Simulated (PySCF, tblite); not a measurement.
**C₃H₁₀BrGe₂N: geometry, infrared bands and NMR shifts**

Wanted: the infrared bands and NMR shifts of C₃H₁₀BrGe₂N (`C=[CH][Ge@H]([Br])[N](C)[GeH3]`), by calculation.

Computed with tblite 0.8.0 and PySCF 2.14.0, with density-fitted response routines of our own, on a single molecule in the gas phase. Atoms count from 0, in the outputs and in this text.

## 1. The molecule as given

17 atoms, charge 0, multiplicity 1; geometry from: force field or distance geometry start.

Bonds of the start (Å): C0–C1 1.32, C1–Ge2 1.92, Ge2–Br3 2.32, Ge2–N4 1.88, N4–C5 1.46, N4–Ge6 1.87, C0–H7 1.08, C0–H8 1.08, C1–H9 1.09, Ge2–H10 1.54, C5–H11 1.11, C5–H12 1.12, C5–H13 1.10, Ge6–H14 1.55, Ge6–H15 1.55, Ge6–H16 1.55.

## 2. Relaxing the molecule with GFN2-xTB

The job: settings as JSON, then the geometry in Å.

```
{"job": {"kind": "relax", "xc": "GFN2-xTB", "basis": "xTB"}, "charge": 0, "multiplicity": 1}
C      2.154600     0.898200    -1.629700
C      2.084400     0.461000    -0.384100
Ge     0.801800    -0.872400     0.144300
Br     1.183600    -2.806400    -1.087300
N     -0.937900    -0.236900    -0.197400
C     -1.911800    -1.245100     0.216400
Ge    -1.179100     1.304800     0.832800
H      1.470300     0.526900    -2.379300
H      2.883300     1.648600    -1.905700
H      2.768800     0.846000     0.376400
H      0.941600    -1.175000     1.651700
H     -1.788400    -2.168700    -0.387400
H     -1.790900    -1.498600     1.305700
H     -2.935200    -0.872300     0.045600
H     -0.939000     0.974000     2.332200
H     -2.630600     1.825400     0.668900
H     -0.182500     2.402700     0.386800
```

The run is started by

```bash
> OMP_NUM_THREADS=1 python probes_run.py task.json out
```

The driver reads the jobs from task.json and runs them one after another.

The program printed:

```text
step      E/eV     max force
  0    -608.93027    0.784
  1    -608.97827    0.553
  2    -609.03255    0.450
  3    -609.05053    0.463
  4    -609.07824    0.285
  5    -609.08845    0.305
  6    -609.10394    0.367
  7    -609.11932    0.413
  8    -609.13560    0.355
  9    -609.14379    0.185
 10    -609.15000    0.264
 11    -609.15809    0.339
 12    -609.16752    0.284
 13    -609.17541    0.220
 14    -609.18125    0.186
 15    -609.18701    0.268
 16    -609.19371    0.304
 17    -609.20132    0.258
 18    -609.20857    0.250
 19    -609.21456    0.171
 20    -609.21920    0.213
 21    -609.22347    0.187
 22    -609.22796    0.221
 23    -609.23172    0.149
 24    -609.23416    0.120
 25    -609.23564    0.087
 26    -609.23673    0.113
 27    -609.23765    0.092
 28    -609.23829    0.057
 29    -609.23872    0.043
 30    -609.23911    0.056
 31    -609.23961    0.069
 32    -609.24026    0.078
 33    -609.24094    0.073
 34    -609.24155    0.068
 35    -609.24215    0.075
 36    -609.24293    0.106
 37    -609.24398    0.126
 38    -609.24517    0.095
 39    -609.24635    0.097
 40    -609.24755    0.089
 41    -609.24887    0.128
 42    -609.25015    0.124
 43    -609.25107    0.059
 44    -609.25165    0.055
 45    -609.25223    0.075
 46    -609.25302    0.114
 47    -609.25390    0.105
 48    -609.25467    0.065
 49    -609.25525    0.060
 50    -609.25577    0.070
 51    -609.25630    0.090
 52    -609.25678    0.061
 53    -609.25717    0.047
 54    -609.25754    0.048
 55    -609.25801    0.078
 56    -609.25867    0.091
 57    -609.25948    0.068
 58    -609.26038    0.077
 59    -609.26138    0.086
 60    -609.26266    0.105
 61    -609.26447    0.158
 62    -609.26688    0.172
 63    -609.26931    0.124
 64    -609.27116    0.098
 65    -609.27224    0.072
 66    -609.27260    0.122
 67    -609.27354    0.092
 68    -609.27424    0.046
 69    -609.27495    0.053
 70    -609.27534    0.053
 71    -609.27565    0.047
 72    -609.27594    0.040
 73    -609.27634    0.048
 74    -609.27683    0.060
 75    -609.27726    0.050
 76    -609.27750    0.037
 77    -609.27766    0.036
 78    -609.27784    0.035
 79    -609.27819    0.054
 80    -609.27868    0.057
 81    -609.27926    0.070
 82    -609.27990    0.083
 83    -609.28069    0.084
 84    -609.28169    0.086
 85    -609.28281    0.087
 86    -609.28378    0.068
 87    -609.28453    0.092
 88    -609.28527    0.078
 89    -609.28604    0.080
 90    -609.28708    0.056
 91    -609.28757    0.050
 92    -609.28810    0.050
 93    -609.28849    0.054
 94    -609.28891    0.056
 95    -609.28929    0.042
 96    -609.28965    0.048
 97    -609.28998    0.036
 98    -609.29029    0.042
 99    -609.29058    0.035
100    -609.29083    0.047
101    -609.29104    0.050
102    -609.29126    0.040
103    -609.29156    0.057
104    -609.29190    0.062
105    -609.29231    0.047
106    -609.29267    0.044
107    -609.29290    0.051
108    -609.29314    0.041
109    -609.29348    0.060
110    -609.29384    0.053
111    -609.29412    0.039
112    -609.29429    0.035
113    -609.29443    0.032
114    -609.29469    0.050
115    -609.29511    0.050
116    -609.29546    0.042
117    -609.29571    0.034
118    -609.29589    0.028
119    -609.29610    0.031
120    -609.29632    0.034
121    -609.29652    0.033
122    -609.29672    0.031
123    -609.29697    0.035
124    -609.29740    0.063
125    -609.29790    0.075
126    -609.29858    0.079
127    -609.29904    0.049
128    -609.29961    0.046
129    -609.29992    0.050
130    -609.30048    0.060
131    -609.30096    0.044
132    -609.30156    0.069
133    -609.30211    0.101
134    -609.30296    0.101
135    -609.30374    0.059
136    -609.30416    0.052
137    -609.30459    0.054
138    -609.30514    0.070
139    -609.30570    0.065
140    -609.30613    0.075
141    -609.30673    0.072
142    -609.30723    0.048
143    -609.30768    0.052
144    -609.30812    0.038
145    -609.30843    0.032
146    -609.30865    0.032
147    -609.30887    0.036
148    -609.30910    0.044
149    -609.30927    0.086
150    -609.30950    0.057
151    -609.30973    0.041
152    -609.31004    0.023
153    -609.31020    0.021
154    -609.31030    0.019
155    -609.31034    0.013
156    -609.31038    0.015
157    -609.31042    0.016
158    -609.31046    0.012
159    -609.31049    0.012
160    -609.31051    0.012
161    -609.31054    0.013
162    -609.31058    0.015
163    -609.31062    0.020
164    -609.31070    0.023
165    -609.31080    0.023
166    -609.31094    0.026
167    -609.31108    0.026
168    -609.31121    0.024
169    -609.31134    0.027
170    -609.31151    0.028
171    -609.31175    0.037
172    -609.31202    0.046
173    -609.31234    0.057
174    -609.31273    0.071
175    -609.31327    0.061
176    -609.31365    0.119
177    -609.31461    0.069
178    -609.31557    0.069
179    -609.31662    0.107
180    -609.31727    0.137
181    -609.31852    0.081
182    -609.31980    0.169
183    -609.32158    0.081
184    -609.32366    0.104
185    -609.32752    0.151
186    -609.33052    0.204
187    -609.33404    0.169
188    -609.33502    0.175
189    -609.33776    0.224
190    -609.33994    0.079
191    -609.34057    0.057
192    -609.34149    0.055
193    -609.34214    0.082
194    -609.34293    0.060
195    -609.34391    0.062
196    -609.34443    0.056
197    -609.34477    0.041
198    -609.34504    0.044
199    -609.34542    0.055
200    -609.34592    0.075
201    -609.34673    0.069
202    -609.34735    0.071
203    -609.34811    0.056
204    -609.34871    0.072
205    -609.34951    0.094
206    -609.35004    0.072
207    -609.35054    0.058
208    -609.35083    0.051
209    -609.35115    0.038
210    -609.35144    0.028
211    -609.35149    0.047
212    -609.35163    0.029
213    -609.35170    0.018
214    -609.35174    0.016
215    -609.35178    0.016
216    -609.35182    0.014
217    -609.35186    0.017
218    -609.35191    0.019
219    -609.35196    0.017
220    -609.35202    0.018
221    -609.35209    0.019
222    -609.35219    0.026
223    -609.35230    0.027
224    -609.35239    0.026
225    -609.35245    0.023
226    -609.35250    0.016
227    -609.35257    0.017
228    -609.35268    0.021
229    -609.35280    0.030
230    -609.35297    0.032
231    -609.35318    0.033
232    -609.35338    0.038
233    -609.35355    0.028
234    -609.35365    0.034
235    -609.35382    0.029
236    -609.35395    0.015
237    -609.35406    0.019
238    -609.35412    0.017
239    -609.35416    0.019
240    -609.35420    0.020
241    -609.35424    0.019
242    -609.35427    0.014
243    -609.35431    0.016
244    -609.35437    0.019
245    -609.35443    0.022
246    -609.35452    0.023
247    -609.35460    0.024
248    -609.35469    0.024
249    -609.35478    0.023
250    -609.35487    0.021
251    -609.35496    0.022
252    -609.35504    0.023
253    -609.35514    0.026
254    -609.35525    0.019
255    -609.35536    0.028
256    -609.35544    0.021
257    -609.35549    0.023
258    -609.35552    0.011
259    -609.35554    0.009
```

Hardware: 1 thread of Arm Neoverse V2, shared host.

Relaxation path: (not every step is listed)

```csv
step,energy from step 0 (eV),largest force (eV/Å)
0,0.0000,0.7843
1,-0.0480,0.5534
2,-0.1023,0.4503
3,-0.1203,0.4634
4,-0.1480,0.2854
5,-0.1582,0.3046
6,-0.1737,0.3669
7,-0.1891,0.4134
8,-0.2053,0.3545
32,-0.3100,0.0777
56,-0.3284,0.0914
80,-0.3484,0.0573
104,-0.3616,0.0620
128,-0.3693,0.0461
152,-0.3798,0.0226
176,-0.3834,0.1194
200,-0.4157,0.0751
224,-0.4221,0.0261
248,-0.4244,0.0239
254,-0.4250,0.0194
255,-0.4251,0.0284
256,-0.4252,0.0214
257,-0.4252,0.0228
258,-0.4253,0.0108
259,-0.4253,0.0091
```

Distances of close pairs at the start and the end, largest changes first:

```csv
bond,before (Å),after (Å),change (Å)
Ge2–N4,1.883,1.828,-0.056
Ge6–H14,1.554,1.499,-0.056
Ge6–H16,1.548,1.494,-0.054
Ge6–H15,1.551,1.503,-0.048
N4–Ge6,1.870,1.825,-0.044
C1–Ge2,1.924,1.960,+0.036
C5–H12,1.125,1.093,-0.032
Ge2–Br3,2.324,2.296,-0.028
```

The final coordinates are the input of the step that follows.

## 3. Infrared spectrum with GFN2-xTB

The job: settings as JSON, then the geometry in Å.

```
{"job": {"kind": "ir", "xc": "GFN2-xTB", "basis": "xTB"}, "charge": 0, "multiplicity": 1}
C      2.588039     0.893433    -1.521146
C      2.064248     0.444515    -0.393859
Ge     0.669222    -0.929343    -0.297558
Br     0.038186    -1.478536    -2.436264
N     -0.760866    -0.349250     0.681876
C     -1.769961    -1.342821     1.017929
Ge    -1.338199     1.382431     0.665691
H      2.275901     0.517153    -2.484743
H      3.351970     1.656386    -1.535648
H      2.393097     0.836561     0.559093
H      1.042753    -2.267437     0.338436
H     -1.290277    -2.299733     1.243168
H     -2.324917    -1.015510     1.900903
H     -2.486475    -1.502696     0.204203
H     -1.952207     1.609957     2.013663
H     -2.370353     1.616115    -0.401284
H     -0.137161     2.240804     0.435630
```

The program printed:

```text
mode    cm-1     km/mol
  1      29.2      1.27
  2      46.3      1.70
  3      55.5      2.58
  4      96.8      2.17
  5     104.5      1.39
  6     120.5      2.45
  7     164.6      1.28
  8     172.9      4.66
  9     208.0     15.24
 10     258.5      4.01
 11     275.3     15.24
 12     318.7      6.94
 13     384.8     15.06
 14     472.2     13.90
 15     541.3     42.84
 16     547.2    127.18
 17     566.5     63.61
 18     634.0    216.60
 19     663.1    516.16
 20     731.2    198.65
 21     772.6    149.41
 22     801.8    134.95
 23     841.8    106.24
 24     918.8     11.02
 25     984.4     11.17
 26    1012.6     18.71
 27    1080.2     59.75
 28    1115.6     38.65
 29    1136.1     15.94
 30    1228.5     17.51
 31    1399.8     10.87
 32    1426.7      0.36
 33    1481.5      7.76
 34    1494.0      3.27
 35    1652.1      4.86
 36    1789.2    366.53
 37    1943.2    148.50
 38    2010.7    455.11
 39    2064.9    419.28
 40    2897.4     50.61
 41    2939.7     43.31
 42    2946.8     42.03
 43    3035.0     28.77
 44    3062.5     12.63
 45    3087.3     42.23
```

Which atoms move in the most intense modes:

```csv
cm⁻¹,km/mol,atoms
634,216.6,H10 84 %
663,516.2,"H10 57 %, N4 14 %, H16 12 %"
731,198.7,"N4 45 %, H10 31 %"
773,149.4,"H14 40 %, H16 35 %, H15 12 %"
1789,366.5,H10 98 %
1943,148.5,"H15 62 %, H14 22 %, H16 16 %"
2011,455.1,"H14 55 %, H15 34 %"
2065,419.3,"H16 74 %, H14 22 %"
```

## 4. Shielding tensors: PBE0/pcSseg-1

Same as in step 3 but for these lines:

```diff
@@ -1,2 +1,2 @@
-{"job": {"kind": "ir", "xc": "GFN2-xTB", "basis": "xTB"}, "charge": 0, "multiplicity": 1}
+{"job": {"kind": "nmr", "xc": "PBE0", "basis": "pcSseg-1"}, "charge": 0, "multiplicity": 1}
 C      2.588039     0.893433    -1.521146
```

Method: GIAO PBE0/pcSseg-1 NMR shielding, non-relativistic, gas phase.

The program printed:

```text
coarse grid: 67544 points
cycle   1  E = -6901.3714086151  dE = -1.950e+00  |g| = 1.433e+00  |ddm| = 4.044e+00
cycle   2  E = -6901.2791199316  dE =  9.229e-02  |g| = 1.426e+00  |ddm| = 1.432e+00
cycle   3  E = -6901.4869328091  dE = -2.078e-01  |g| = 3.175e-01  |ddm| = 1.059e+00
cycle   4  E = -6901.5030063931  dE = -1.607e-02  |g| = 1.293e-01  |ddm| = 3.273e-01
cycle   5  E = -6901.5062484054  dE = -3.242e-03  |g| = 2.080e-02  |ddm| = 1.223e-01
cycle   6  E = -6901.5063156778  dE = -6.727e-05  |g| = 5.197e-03  |ddm| = 1.968e-02
cycle   7  E = -6901.5063195241  dE = -3.846e-06  |g| = 1.893e-03  |ddm| = 5.840e-03
final grid: 137488 points
cycle   8  E = -6901.5062478986  dE =  1.566e-06  |g| = 3.196e-03  |ddm| = 4.738e-03
cycle   9  E = -6901.5062422467  dE =  5.652e-06  |g| = 5.711e-03  |ddm| = 7.289e-03
cycle  10  E = -6901.5062503478  dE = -8.101e-06  |g| = 3.049e-04  |ddm| = 4.690e-03
cycle  11  E = -6901.5062503594  dE = -1.167e-08  |g| = 4.210e-05  |ddm| = 2.149e-04
cycle  12  E = -6901.5062503597  dE = -2.310e-10  |g| = 1.475e-05  |ddm| = 4.138e-05
converged SCF energy = -6901.5062503597

GIAO shielding tensors (ppm)
atom      isotropic    diamagn.    paramagn.     s11        s22        s33       span
  0 C       41.667     253.475    -211.807    -83.861     36.941    171.922    255.783
  1 C       46.012     260.426    -214.414    -62.578     38.738    161.875    224.453
  2 Ge    1277.536    2756.664   -1479.128   1140.272   1284.861   1407.476    267.205
  3 Br    2709.797    3126.554    -416.757   2430.937   2795.471   2902.983    472.046
  4 N      233.678     335.680    -102.001    204.767    232.070    264.197     59.429
  5 C      146.070     242.145     -96.075    124.704    126.813    186.693     61.989
  6 Ge    1464.094    2758.128   -1294.034   1333.954   1397.017   1661.310    327.356
  7 H       25.057      31.394      -6.337     21.433     22.225     31.512     10.080
  8 H       24.960      28.036      -3.075     22.049     24.092     28.741      6.692
  9 H       25.188      32.548      -7.360     22.878     23.737     28.949      6.071
 10 H       25.592      29.004      -3.412     18.170     21.151     37.455     19.286
 11 H       28.628      29.025      -0.396     23.658     26.185     36.042     12.383
 12 H       28.793      28.834      -0.042     23.111     26.395     36.872     13.760
 13 H       28.546      28.834      -0.288     23.265     26.465     35.908     12.643
 14 H       27.508      30.261      -2.753     20.462     22.382     39.681     19.220
 15 H       27.193      30.180      -2.988     19.716     23.302     38.561     18.845
 16 H       27.265      31.365      -4.099     18.763     25.776     37.257     18.493
```

It took 82 s on 1 thread of Arm Neoverse V2, shared host; peak memory 1.2 GiB.

The references, computed at this level on geometries of the same kind, shield at (ppm): ¹H TMS 31.72, ¹³C TMS 186.9, ¹⁵N NH3 267.7, ⁷³Ge GeMe4 1331, ⁷⁹Br HBr 2622. Their shielding less the atom's gives the shift. The references are single molecules in the gas phase, so shifts against H2O, NH3, PH3, H3PO4 or CFCl3 are not on the usual liquid scales and can be off by tens of ppm. Atoms listed in one row are averaged.

```csv
atoms,environment,σ (ppm),δ (ppm)
C0,terminal =CH2 carbon,41.7,145.3
C1,alkene CH,46.0,140.9
C5,methyl carbon bonded to N,146.1,40.9
H8,hydrogen on a terminal =CH2 carbon,24.96,6.76
H7,hydrogen on a terminal =CH2 carbon,25.06,6.66
H9,hydrogen on an alkene CH,25.19,6.53
H10,"hydrogen on a germanium bonded to C, Br, N",25.59,6.13
"H14, H15, H16",hydrogen on a germanium bonded to N,27.32,4.39
"H11, H12, H13",hydrogen on a methyl carbon bonded to N,28.66,3.06
Ge2,"germanium bonded to C, Br, N, H",1278,53
Ge6,"germanium bonded to N, 3 H",1464,-133
Br3,bromine bonded to Ge,2710,-88
N4,"nitrogen bonded to C, 2 Ge",233.7,34.1
```

Charges from the same density, by scheme (e):

```csv
atoms,Mulliken,IAO,Hirshfeld,ESP fit
C0,-0.10,-0.26,-0.08,-0.32
C1,-0.52,-0.39,-0.13,-0.14
Ge2,0.99,0.83,0.39,0.19
Br3,-0.40,-0.30,-0.15,-0.17
N4,-1.08,-0.69,-0.26,-0.22
C5,-0.05,-0.30,-0.08,-0.45
Ge6,0.46,0.61,0.34,0.35
```

Mayer bond orders: C0–C1 1.95, C1–Ge2 0.92, Ge2–Br3 0.85, Ge2–N4 0.87, N4–C5 0.94, N4–Ge6 0.81.

The fields below are evaluated on a grid from the run's orbitals.

Frontier orbitals at PBE0/pcSseg-1, with the share of their density that lies nearest to each atom:

```csv
orbital,energy (eV),lies on
HOMO,-6.86,N4 62 %; Br3 9 %; H13 8 %
LUMO,-0.70,"C0, C1 about 27 % each; Ge2 8 %; H7, H8 about 7 % each"
```

ELF in a plane through or near 6 of the atoms.

Values, 10 rows by 14 columns:
```
0.00 0.00 0.00 0.00 0.00 0.00 0.00 0.00 0.00 0.00 0.00 0.00 0.00 0.00
0.00 0.00 0.00 0.00 0.00 0.00 0.10 0.08 0.02 0.09 0.01 0.00 0.00 0.00
0.00 0.00 0.00 0.00 0.00 0.11 1.00 0.93 0.30 0.90 0.69 0.00 0.00 0.00
0.00 0.00 0.25 0.30 0.20 0.02 0.97 0.51 0.66 0.74 0.49 0.00 0.00 0.00
0.00 0.02 0.98 0.98 0.74 0.63 0.04 0.26 0.40 0.07 0.08 0.02 0.00 0.00
0.00 0.00 0.27 0.58 0.61 0.68 0.28 0.67 0.60 0.43 0.79 0.32 0.00 0.00
0.00 0.00 0.03 0.27 0.14 0.31 0.55 0.16 0.13 0.58 0.38 0.01 0.00 0.00
0.00 0.00 0.00 0.00 0.00 0.08 0.27 0.26 0.01 0.58 0.10 0.00 0.00 0.00
0.00 0.00 0.00 0.00 0.00 0.01 0.02 0.02 0.00 0.01 0.00 0.00 0.00 0.00
0.00 0.00 0.00 0.00 0.00 0.00 0.00 0.00 0.00 0.00 0.00 0.00 0.00 0.00
```
The map spans 13.2 Å across and 9.8 Å up, centred on the molecule. Atoms in the plane (x, y in Å): C0 (-3.1, 0.1), Ge2 (-0.5, -1.1), C5 (2.3, -0.8), Ge6 (1.1, 1.7), H8 (-4.0, 0.7), H16 (-0.3, 2.3).

log10 of the density (e/Å³) in the same plane.

Ten even steps from ' ' (-4.0) to '@' (1.9):
```
                                                        
                        ..................              
                    ....::::--::::--::::::..            
                    ::--==============----::..          
                ....::==++++++++++++++==--::..          
        ..::::::::::--==++##**####****++==::..          
      ::--------------==++****@@@@##**++==::..          
    ..--==++++++++========++**%%%%**++==--::::          
    ::--++**********++======++******++====--::..        
    ::--==**##@@##****++++++**####**++++++==--..        
    ..--==++**####************######******++--::        
    ..::--==++**++++****%%%%********%%##**==--..        
      ..::--========++**%%%%**++++**##**++==--..        
        ..::------====++****++====++++++==--::          
          ..::::::--==++++++++==--======--::..          
              ....::--========----------::..            
                ..::::--------::::::::....              
                    ..::::::::....                      
                        ......                          
                                                        
```
The map spans 13.2 Å across and 9.8 Å up, centred on the molecule. Atoms in the plane (x, y in Å): C0 (-3.1, 0.1), Ge2 (-0.5, -1.1), C5 (2.3, -0.8), Ge6 (1.1, 1.7), H8 (-4.0, 0.7), H16 (-0.3, 2.3).

On the surface of density 0.002 e/bohr³ the electrostatic potential runs from -0.69 V near Br3 to 1.07 V near H9.

## 5. Results

| quantity | value |
| --- | --- |
| strongest single infrared mode (GFN2-xTB) | 663 cm⁻¹, 516 km/mol |
| zero-point energy (GFN2-xTB) | 70.8 kcal/mol |
| ¹³C shifts against TMS (PBE0/pcSseg-1) | 145.3, 140.9, 40.9 ppm |
| ¹H shifts against TMS (PBE0/pcSseg-1, means over atoms taken as alike) | 6.76, 6.66, 6.53, 6.13, 4.39, 3.06 ppm |
| ⁷³Ge shifts against GeMe4 (PBE0/pcSseg-1) | 53, -133 ppm |
| ⁷⁹Br shifts against HBr (PBE0/pcSseg-1) | -88 ppm |
| ¹⁵N shifts against NH3 (PBE0/pcSseg-1) | 34.1 ppm |
| surface potential, least and greatest | -0.69 V and 1.07 V |

**Reading.** Relaxing lowered the energy by 0.425 eV in 259 steps; the close pair that moved most is Ge2–N4, from 1.883 to 1.828 Å. No mode is imaginary among the 45: a minimum at this level. The strongest single mode, at 663 cm⁻¹, moves mainly H10. GFN2-xTB is a fitted tight-binding method: band positions and strengths are rough. Its intensities can rank the bands wrongly. The most deshielded carbon is C0 (terminal =CH2 carbon), at 145.3 ppm: an sp2 carbon of a C=C bond. At PBE0/pcSseg-1: The largest span, 472 ppm, is at Br3, where the paramagnetic term is -417 ppm. At PBE0/pcSseg-1, counted by nearest atom on the grid, the HOMO lies on N4 62 %; Br3 9 %, the LUMO on C0, C1 about 27 % each; Ge2 8 %. Spin-orbit coupling is left out, which matters for shieldings and couplings at and beside the heavy atoms.
